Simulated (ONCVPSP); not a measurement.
# Pseudopotential generation for W: ONCV, LDA (Perdew-Zunger)

Task: generate the file, and judge it by its errors in other configurations, its logarithmic derivatives, its ghosts and its cutoff.

The numbers are computed with ONCVPSP 4.0.1 (LDA (Perdew-Zunger), fully relativistic, spin-unpolarised reference atom).

## Step 1: Starting point

The settings as typed:

```
element                 : tungsten (W, Z = 74)
type                    : optimised norm-conserving Vanderbilt (ONCV)
frozen core             : [Kr] 4d10 4f14
valence charge          : 14
reference configuration : 5s2 5p6 5d4 6s1.5 (charge +0.5)
partial waves           : 5s+6s: rc 1.60 bohr, ncon 4, nbas 9, qcut 6.8 1/bohr, 2 projectors; 5p: rc 1.45 bohr, ncon 3, nbas 6, qcut 10.6 1/bohr, 2 projectors, debl 3.4 Ha; 5d: rc 2.15 bohr, ncon 4, nbas 9, qcut 7.2 1/bohr, 2 projectors, debl 1.1 Ha
local potential         : polynomial inside 0.95 bohr (lpopt 5, dvloc0 0 Ha)
core correction         : Teter function, fcfact 4, rcfact 1.75
```

The nodes and maxima of the atom's own shells, from an earlier all-electron run, set the scale for the radii.

All-electron outer shells of the reference configuration (LDA (Perdew-Zunger), scalar-relativistic, ld1.x):

| shell | level (eV) | outermost node (bohr) | outermost maximum (bohr) |
| --- | --- | --- | --- |
| 5s | -82.93 | 0.53 | 0.96 |
| 5p | -47.03 | 0.57 | 1.09 |
| 4f | -37.10 | – | 0.43 |
| 6s | -9.10 | 1.28 | 2.61 |
| 5d | -8.21 | 0.63 | 1.49 |
| 6p | -4.12 | 1.53 | 3.48 |

## Step 2: The generation run

Input file W.dat:

```
# ATOM AND REFERENCE CONFIGURATION
# atsym  z   nc   nv     iexc    psfile
  W 74.00   10    4        3      upf
#
#   n    l    f
    1    0    2.00
    2    0    2.00
    2    1    6.00
    3    0    2.00
    3    1    6.00
    3    2   10.00
    4    0    2.00
    4    1    6.00
    4    2   10.00
    4    3   14.00
    5    0    2.00
    5    1    6.00
    5    2    4.00
    6    0    1.50
#
# PSEUDOPOTENTIAL AND OPTIMIZATION
# lmax
    2
#
#   l,   rc,      ep,       ncon, nbas, qcut
    0    1.60    0.00    4    9    6.80
    1    1.45    0.00    3    6   10.60
    2    2.15    0.00    4    9    7.20
#
# LOCAL POTENTIAL
# lloc, lpopt,  rc(5),   dvloc0
    4    5    0.95    0.00
#
# VANDERBILT-KLEINMAN-BYLANDER PROJECTORs
# l, nproj, debl
    0    2    1.90
    1    2    3.40
    2    2    1.10
#
# MODEL CORE CHARGE
# icmod, fcfact, rcfact
    3    4.00    1.75
#
# LOG DERIVATIVE ANALYSIS
# epsh1, epsh2, depsh
   -5.00    5.00    0.04
#
# OUTPUT GRID
# rlmax, drl
    6.00    0.01
#
# TEST CONFIGURATIONS
# ncnf
    4
# nvcnf
#   n    l    f
    4
    5    0    2.00
    5    1    6.00
    5    2    4.00
    6    0    2.00
#
    4
    5    0    2.00
    5    1    6.00
    5    2    4.00
    6    0    1.00
#
    4
    5    0    2.00
    5    1    6.00
    5    2    4.00
    6    0    0.00
#
    5
    5    0    2.00
    5    1    6.00
    5    2    4.00
    6    0    1.00
    6    1    1.00
#
```

Started as:

```
$ oncvpspr.x < W.dat > W.out
```

What the program wrote to W.out (without the consistency checks and plot data):

```text
ONCVPSP  (Optimized Norm-Conservinng Vanderbilt PSeudopotential)
relativistic version 4.0.1

#   n    l    f        energy (Ha)
    1    0    2.00    -2.5483883D+03
    2    0    2.00    -4.3970136D+02
    2    1    6.00    -3.7092573D+02    -4.2058875D+02
    3    0    2.00    -1.0134345D+02
    3    1    6.00    -8.2082655D+01    -9.2818729D+01
    3    2   10.00    -6.5352636D+01    -6.7689160D+01
    4    0    2.00    -2.0986938D+01
    4    1    6.00    -1.4956621D+01    -1.7453492D+01
    4    2   10.00    -8.6847188D+00    -9.1447652D+00
    4    3   14.00    -1.3231081D+00    -1.4054851D+00
    5    0    2.00    -3.0406077D+00
    5    1    6.00    -1.6261555D+00    -1.9906867D+00
    5    2    4.00    -2.9090882D-01    -3.1877432D-01
    6    0    1.50    -3.3462083D-01

Reference configufation results
  iterations    28
  all-electron total energy (Ha)   -1.61562894D+04

Begin loop to  construct optimized pseudo wave functions
and semi-local pseudopoentials for all angular momenta

Calculating optimized projector #   1

 for l=   0

    Fraction of norm inside rc  0.922902
    Optimizing pswf for qcut=   6.79 a_B^-1,  ecut=  23.08 Ha
    Residual kinetic energy error=  5.89D-05 Ha

    Energy error per electron        Cutoff
         Ha          eV             Ha
         0.01000     0.27211       14.67
         0.00100     0.02721       18.73
         0.00010     0.00272       22.59
         0.00001     0.00027       81.56

Calculating optimized projector #   2

 for l=   0

    Fraction of norm inside rc  0.055653
    Optimizing pswf for qcut=   6.79 a_B^-1,  ecut=  23.08 Ha
    Residual kinetic energy error=  3.82D-05 Ha

    Energy error per electron        Cutoff
         Ha          eV             Ha
         0.01000     0.27211       11.99
         0.00100     0.02721       17.61
         0.00010     0.00272       21.57
         0.00001     0.00027       34.97

   Wellstate for l =  1  n =  7 kap= -2
     eigenvalue =   1.7738
     asymptotic potential =   2.2738
     half-point radius =  3.3335

Calculating optimized projector #   1

 for l=   1

    Fraction of norm inside rc  0.693226
    Optimizing pswf for qcut=  10.61 a_B^-1,  ecut=  56.29 Ha
    Residual kinetic energy error=  1.04D-07 Ha

    Energy error per electron        Cutoff
         Ha          eV             Ha
         0.01000     0.27211       27.04
         0.00100     0.02721       35.51
         0.00010     0.00272       42.14
         0.00001     0.00027       47.67

Calculating optimized projector #   2

 for l=   1

    Fraction of norm inside rc  0.058966
    Optimizing pswf for qcut=  10.61 a_B^-1,  ecut=  56.29 Ha
    Residual kinetic energy error=  6.14D-08 Ha

    Energy error per electron        Cutoff
         Ha          eV             Ha
         0.01000     0.27211       23.22
         0.00100     0.02721       33.01
         0.00010     0.00272       40.36
         0.00001     0.00027       46.24

   Wellstate for l =  1  n =  7 kap=  1
     eigenvalue =   1.4093

Calculating optimized projector #   1

 for l=   1

    Fraction of norm inside rc  0.779229
    Optimizing pswf for qcut=  10.61 a_B^-1,  ecut=  56.29 Ha
    Residual kinetic energy error=  1.74D-07 Ha

    Energy error per electron        Cutoff
         Ha          eV             Ha
         0.01000     0.27211       27.85
         0.00100     0.02721       36.43
         0.00010     0.00272       43.14
         0.00001     0.00027       48.55

Calculating optimized projector #   2

 for l=   1

    Fraction of norm inside rc  0.060326
    Optimizing pswf for qcut=  10.61 a_B^-1,  ecut=  56.29 Ha
    Residual kinetic energy error=  1.12D-07 Ha

    Energy error per electron        Cutoff
         Ha          eV             Ha
         0.01000     0.27211       23.63
         0.00100     0.02721       34.08
         0.00010     0.00272       41.52
         0.00001     0.00027       47.44

   Wellstate for l =  2  n =  6 kap= -3
     eigenvalue =   0.8091
     asymptotic potential =   1.3091
     half-point radius =  3.4590

Calculating optimized projector #   1

 for l=   2

    Fraction of norm inside rc  0.629149
    Optimizing pswf for qcut=   7.21 a_B^-1,  ecut=  25.97 Ha
    Residual kinetic energy error=  2.55D-08 Ha

    Energy error per electron        Cutoff
         Ha          eV             Ha
         0.01000     0.27211       10.74
         0.00100     0.02721       14.56
         0.00010     0.00272       17.90
         0.00001     0.00027       20.62

Calculating optimized projector #   2

 for l=   2

    Fraction of norm inside rc  0.212670
    Optimizing pswf for qcut=   7.21 a_B^-1,  ecut=  25.97 Ha
    Residual kinetic energy error=  6.58D-08 Ha

    Energy error per electron        Cutoff
         Ha          eV             Ha
         0.01000     0.27211       11.33
         0.00100     0.02721       14.96
         0.00010     0.00272       18.00
         0.00001     0.00027       20.92

   Wellstate for l =  2  n =  6 kap=  2
     eigenvalue =   0.7812

Calculating optimized projector #   1

 for l=   2

    Fraction of norm inside rc  0.664484
    Optimizing pswf for qcut=   7.21 a_B^-1,  ecut=  25.97 Ha
    Residual kinetic energy error=  4.65D-08 Ha

    Energy error per electron        Cutoff
         Ha          eV             Ha
         0.01000     0.27211       11.33
[... 153 lines left out ...]
   2   0       -0.334614       -0.273083    136.39

   2   1       -1.990694       -1.990626     73.08

   3   2       -0.318772       -0.317806     94.81

 Testing for highly-localized positive-energy ghosts
       l    <radius>/rc     E Basis Diag.   E Cutoff

       1        0.744167       11.648599     73.08  WARNING - GHOST(+)

Test configuration 0

   n   l kap    f        eae           eps        diff
   1   0  -1  2.0000-2548.38834445
   2   0  -1  2.0000 -439.70136379
   2   1  -2  4.0000 -370.92573159
   2   1   1  2.0000 -420.58875319
   3   0  -1  2.0000 -101.34345241
   3   1  -2  4.0000  -82.08265474
   3   1   1  2.0000  -92.81872900
   3   2  -3  6.0000  -65.35263584
   3   2   2  4.0000  -67.68915996
   4   0  -1  2.0000  -20.98693818
   4   1  -2  4.0000  -14.95662146
   4   1   1  2.0000  -17.45349163
   4   2  -3  6.0000   -8.68471877
   4   2   2  4.0000   -9.14476522
   4   3  -4  8.0000   -1.32310812
   4   3   3  6.0000   -1.40548505
   5   0  -1  2.0000   -3.04060773   -3.04061544   -7.71E-06
   5   1  -2  4.0000   -1.62615553   -1.62617747   -2.19E-05
   5   1   1  2.0000   -1.99068674   -1.99069450   -7.76E-06
   5   2  -3  2.4000   -0.29090882   -0.29091032   -1.50E-06
   5   2   2  1.6000   -0.31877432   -0.31877177    2.55E-06
   6   0  -1  1.5000   -0.33462083   -0.33461399    6.84E-06

    Total energies and differences
      AE_ref= -1.61562894E+04  AE_tst= -1.61562894E+04  dif=  0.00E+00
      PS_ref= -6.89998737E+01  PS_tst= -6.89998737E+01  dif=  0.00E+00
      PSP excitation error=  0.00E+00

Test configuration 1

   n   l kap    f        eae           eps        diff
   1   0  -1  2.0000-2548.25409918
   2   0  -1  2.0000 -439.56813396
   2   1  -2  4.0000 -370.79248539
   2   1   1  2.0000 -420.45543674
   3   0  -1  2.0000 -101.21012152
   3   1  -2  4.0000  -81.94932297
   3   1   1  2.0000  -92.68540006
   3   2  -3  6.0000  -65.21937558
   3   2   2  4.0000  -67.55590491
   4   0  -1  2.0000  -20.85356886
   4   1  -2  4.0000  -14.82326669
   4   1   1  2.0000  -17.32012829
   4   2  -3  6.0000   -8.55140507
   4   2   2  4.0000   -9.01144613
   4   3  -4  8.0000   -1.18980524
   4   3   3  6.0000   -1.27218237
   5   0  -1  2.0000   -2.90722752   -2.90693653    2.91E-04
   5   1  -2  4.0000   -1.49242602   -1.49252114   -9.51E-05
   5   1   1  2.0000   -1.85710441   -1.85709852    5.90E-06
   5   2  -3  2.4000   -0.16170846   -0.16177765   -6.92E-05
   5   2   2  1.6000   -0.18872351   -0.18879012   -6.66E-05
   6   0  -1  2.0000   -0.21733123   -0.21727909    5.21E-05

    Total energies and differences
      AE_ref= -1.61562894E+04  AE_tst= -1.61564270E+04  dif= -1.38E-01
      PS_ref= -6.89998737E+01  PS_tst= -6.91375272E+01  dif= -1.38E-01
      PSP excitation error= -1.59E-05

Test configuration 2

   n   l kap    f        eae           eps        diff
   1   0  -1  2.0000-2548.53422372
   2   0  -1  2.0000 -439.84604062
   2   1  -2  4.0000 -371.07042942
   2   1   1  2.0000 -420.73353686
   3   0  -1  2.0000 -101.48815412
   3   1  -2  4.0000  -82.22735645
   3   1   1  2.0000  -92.96343346
   3   2  -3  6.0000  -65.49726772
   3   2   2  4.0000  -67.83378839
   4   0  -1  2.0000  -21.13166923
   4   1  -2  4.0000  -15.10133798
   4   1   1  2.0000  -17.59821649
   4   2  -3  6.0000   -8.82938776
   4   2   2  4.0000   -9.28944046
   4   3  -4  8.0000   -1.46772389
   4   3   3  6.0000   -1.55010414
   5   0  -1  2.0000   -3.18512664   -3.18559312   -4.66E-04
   5   1  -2  4.0000   -1.77075010   -1.77075771   -7.60E-06
   5   1   1  2.0000   -2.13528211   -2.13538739   -1.05E-04
   5   2  -3  2.4000   -0.42953080   -0.42948576    4.50E-05
   5   2   2  1.6000   -0.45832253   -0.45827523    4.73E-05
   6   0  -1  1.0000   -0.45877063   -0.45883575   -6.51E-05

    Total energies and differences
      AE_ref= -1.61562894E+04  AE_tst= -1.61560913E+04  dif=  1.98E-01
      PS_ref= -6.89998737E+01  PS_tst= -6.88017672E+01  dif=  1.98E-01
      PSP excitation error= -1.36E-05

Test configuration 3

   n   l kap    f        eae           eps        diff
   1   0  -1  2.0000-2548.85568683
   2   0  -1  2.0000 -440.16447304
   2   1  -2  4.0000 -371.38891907
   2   1   1  2.0000 -421.05225063
   3   0  -1  2.0000 -101.80638672
   3   1  -2  4.0000  -82.54558626
   3   1   1  2.0000  -93.28168707
   3   2  -3  6.0000  -65.81536258
   3   2   2  4.0000  -68.15188211
   4   0  -1  2.0000  -21.44992965
   4   1  -2  4.0000  -15.41956931
   4   1   1  2.0000  -17.91646375
   4   2  -3  6.0000   -9.14750293
   4   2   2  4.0000   -9.60757087
   4   3  -4  8.0000   -1.78559493
   4   3   3  6.0000   -1.86799328
   5   0  -1  2.0000   -3.50223827   -3.50422799   -1.99E-03
   5   1  -2  4.0000   -2.08709952   -2.08735248   -2.53E-04
   5   1   1  2.0000   -2.45212514   -2.45278176   -6.57E-04
   5   2  -3  2.4000   -0.72973843   -0.72974694   -8.51E-06
   5   2   2  1.6000   -0.76063516   -0.76065572   -2.06E-05
   6   0  -1  0.0000   -0.72163020   -0.72163020    0.00E+00

    Total energies and differences
      AE_ref= -1.61562894E+04  AE_tst= -1.61555023E+04  dif=  7.87E-01
      PS_ref= -6.89998737E+01  PS_tst= -6.82126239E+01  dif=  7.87E-01
      PSP excitation error= -2.01E-04

Test configuration 4

   n   l kap    f        eae           eps        diff
   1   0  -1  2.0000-2548.31309795
   2   0  -1  2.0000 -439.62600306
   2   1  -2  4.0000 -370.85032761
   2   1   1  2.0000 -420.51333853
   3   0  -1  2.0000 -101.26817268
   3   1  -2  4.0000  -82.00736789
   3   1   1  2.0000  -92.74343773
   3   2  -3  6.0000  -65.27734481
   3   2   2  4.0000  -67.61386639
   4   0  -1  2.0000  -20.91172219
   4   1  -2  4.0000  -14.88140424
   4   1   1  2.0000  -17.37827132
   4   2  -3  6.0000   -8.60949303
   4   2   2  4.0000   -9.06953963
   4   3  -4  8.0000   -1.24784964
   4   3   3  6.0000   -1.33023022
   5   0  -1  2.0000   -2.96524685   -2.96574748   -5.01E-04
   5   1  -2  4.0000   -1.55032491   -1.55046247   -1.38E-04
   5   1   1  2.0000   -1.91511617   -1.91532617   -2.10E-04
   5   2  -3  2.4000   -0.21275335   -0.21280430   -5.09E-05
   5   2   2  1.6000   -0.24072652   -0.24077910   -5.26E-05
   6   0  -1  1.0000   -0.25589712   -0.25593856   -4.14E-05
   6   1  -2  0.6667   -0.07706655   -0.07705789    8.66E-06
   6   1   1  0.3333   -0.09831625   -0.09831192    4.33E-06

    Total energies and differences
      AE_ref= -1.61562894E+04  AE_tst= -1.61562605E+04  dif=  2.89E-02
      PS_ref= -6.89998737E+01  PS_tst= -6.89709663E+01  dif=  2.89E-02
      PSP excitation error= -1.12E-05
```

Run time: 19 s. Hardware: 1 thread, shared host.

Densities times 4π (e/bohr³); a dash where the program caps the true core:

| r (bohr) | pseudo valence | true core | model core |
| --- | --- | --- | --- |
| 0.108 | 2.47 | – | 41.72 |
| 0.322 | 3.452 | – | 37.47 |
| 0.538 | 6.571 | – | 30.08 |
| 0.752 | 10.16 | 42.04 | 21.58 |
| 0.968 | 10.15 | 8.814 | 13.63 |
| 1.182 | 7.151 | 2.261 | 7.554 |
| 1.398 | 4.146 | 0.6682 | 3.559 |
| 1.612 | 2.297 | 0.2203 | 1.4 |
| 1.828 | 1.304 | 0.07664 | 0.4264 |
| 2.042 | 0.7905 | 0.02819 | 0.09114 |
| 2.258 | 0.5072 | 0.01063 | 0.009187 |
| 2.472 | 0.3426 | 0.004165 | 3.606e-06 |
| 2.688 | 0.2378 | 0.001655 | 0.0008465 |

## Step 3: The configuration tests of the same run

Energies count from the reference configuration 5s2 5p6 5d4 6s1.5; the error is all-electron less pseudo.

```tsv
valence configuration	charge	ΔE all-electron (eV)	error AE − PS (meV)
5s2 5p6 5d4 6s2	0	-3.746	-0.4
5s2 5p6 5d4 6s1	+1	5.390	-0.4
5s2 5p6 5d4 6s0	+2	21.417	-5.5
5s2 5p6 5d4 6s1 6p1	0	0.786	-0.3
```

## Step 4: Does it scatter like the atom?

Taken from the files of the generation run. The phase is arctan(r·R′/R) of the radial function R, unwrapped, with energies in Ha. A pole is an energy at which the radial function vanishes at the test radius. The pseudo phase is shifted by a multiple of π to meet the all-electron one at the reference energy. Levels narrower than the energy grid can be missing from the poles. Where the grid stepped over a known ghost or core level, its pole and its step of π were put in at the level's energy. The last column is the largest difference on the grid between −0.5 and +0.5 Ha.

| channel | radius (bohr) | reference (Ha) | poles AE | poles PS | window around the reference with phases within 0.05 rad (Ha) | largest difference near zero (rad) |
| --- | --- | --- | --- | --- | --- | --- |
| s | 1.62 | -0.33 | -2.39 | -2.39, -1.87 | above -1.9 | 0.000 |
| p3/2 | 1.47 | -1.63 | 0.44 | 0.44 | the whole range | 0.000 |
| p1/2 | 1.47 | -1.99 | -0.40 | -0.40 | the whole range | 0.000 |
| d5/2 | 2.19 | -0.29 | 0.41 | 0.41 | the whole range | 0.000 |
| d3/2 | 2.19 | -0.32 | 0.33 | 0.33 | the whole range | 0.000 |

Phases (rad) along the scan:

| E (Ha) | s AE | s PS | d5/2 AE | d5/2 PS |
| --- | --- | --- | --- | --- |
| -4.96 | 1.123 | 4.264 | 1.393 | 1.393 |
| -4.48 | 0.969 | 4.109 | 1.381 | 1.381 |
| -4.00 | 0.532 | 3.672 | 1.366 | 1.366 |
| -3.52 | -0.682 | 2.458 | 1.347 | 1.347 |
| -3.04 | -1.321 | 1.821 | 1.322 | 1.322 |
| -2.56 | -1.528 | 1.614 | 1.287 | 1.287 |
| -2.08 | -1.633 | 1.508 | 1.233 | 1.233 |
| -1.60 | -1.707 | -1.706 | 1.134 | 1.134 |
| -1.12 | -1.772 | -1.772 | 0.889 | 0.889 |
| -0.64 | -1.840 | -1.840 | -0.138 | -0.138 |
| -0.16 | -1.923 | -1.923 | -1.255 | -1.255 |
| 0.32 | -2.041 | -2.041 | -1.540 | -1.540 |
| 0.80 | -2.232 | -2.232 | -1.686 | -1.686 |
| 1.28 | -2.583 | -2.581 | -1.835 | -1.835 |
| 1.76 | -3.185 | -3.181 | -2.114 | -2.114 |
| 2.24 | -3.782 | -3.778 | -3.045 | -3.049 |
| 2.72 | -4.125 | -4.123 | -4.110 | -4.113 |
| 3.20 | -4.309 | -4.308 | -4.414 | -4.417 |
| 3.68 | -4.419 | -4.418 | -4.537 | -4.539 |
| 4.16 | -4.491 | -4.491 | -4.606 | -4.608 |
| 4.64 | -4.542 | -4.542 | -4.652 | -4.656 |

## Step 5: Plane-wave cutoff and ghosts

Read off the output, the cutoffs (Ha) at which the residual kinetic energy of the hardest occupied pseudo-wave falls to 1 and 0.1 mHa per electron: 36 Ha and 43 Ha.

The program's own ghost test: GHOST(-) flagged for s at -51.0 eV; GHOST(+) flagged for p3/2 at 241.5 eV, p1/2 at 317.0 eV.

Cutoff (Ha) at which the first wave of each channel reaches a given error (Ha per electron):

| error | s | p | d |
| --- | --- | --- | --- |
| 1.0e-02 | 14.7 | 27.0 | 10.7 |
| 3.2e-03 | 16.9 | 31.5 | 12.7 |
| 1.0e-03 | 18.7 | 35.5 | 14.6 |
| 3.2e-04 | 20.4 | 39.0 | 16.3 |
| 1.0e-04 | 22.6 | 42.1 | 17.9 |
| 3.2e-05 | 32.3 | 45.3 | 19.2 |
| 1.0e-05 | 81.6 | 47.7 | 20.6 |

## Step 6: Results

| quantity | value |
| --- | --- |
| cutoffs for 1 and 0.1 mHa per electron, occupied waves | 36 Ha and 43 Ha |
| bound ghosts | s at -50.96 eV |
| GHOST(+) flags | p3/2 at 242 eV, p1/2 at 317 eV |
| largest test error (AE − PS) | -5.5 meV, for 5s2 5p6 5d4 6s0 |
| largest phase difference near zero energy, channels read | 0.000 rad |
| rms error of d²Exc/dn², without and with the model core | 10.04 and 1.60 mHa |

It has a bound ghost (s), a state that the atom doesn't have, and that rules the file out. By total energies transferability is good: the largest error is 5.5 meV on 21.4 eV, for 5s2 5p6 5d4 6s0. Atomic tests can pass in spite of a ghost, since they solve only for the levels asked. The potential is hard: the looser tolerance needs 36 Ha. The 5p wave sets it; 5s needs 19 Ha. Near zero energy the phases of the channels with partial waves agree within 0.001 rad. The pseudo curves have a pole with no partner nearby in the atom's: s at -1.87 Ha. The program also flags highly localised states, GHOST(+) (p3/2, p1/2). Note that the frozen 4f shell (-37 eV) lies no deeper than the valence 5s shell (-83 eV).
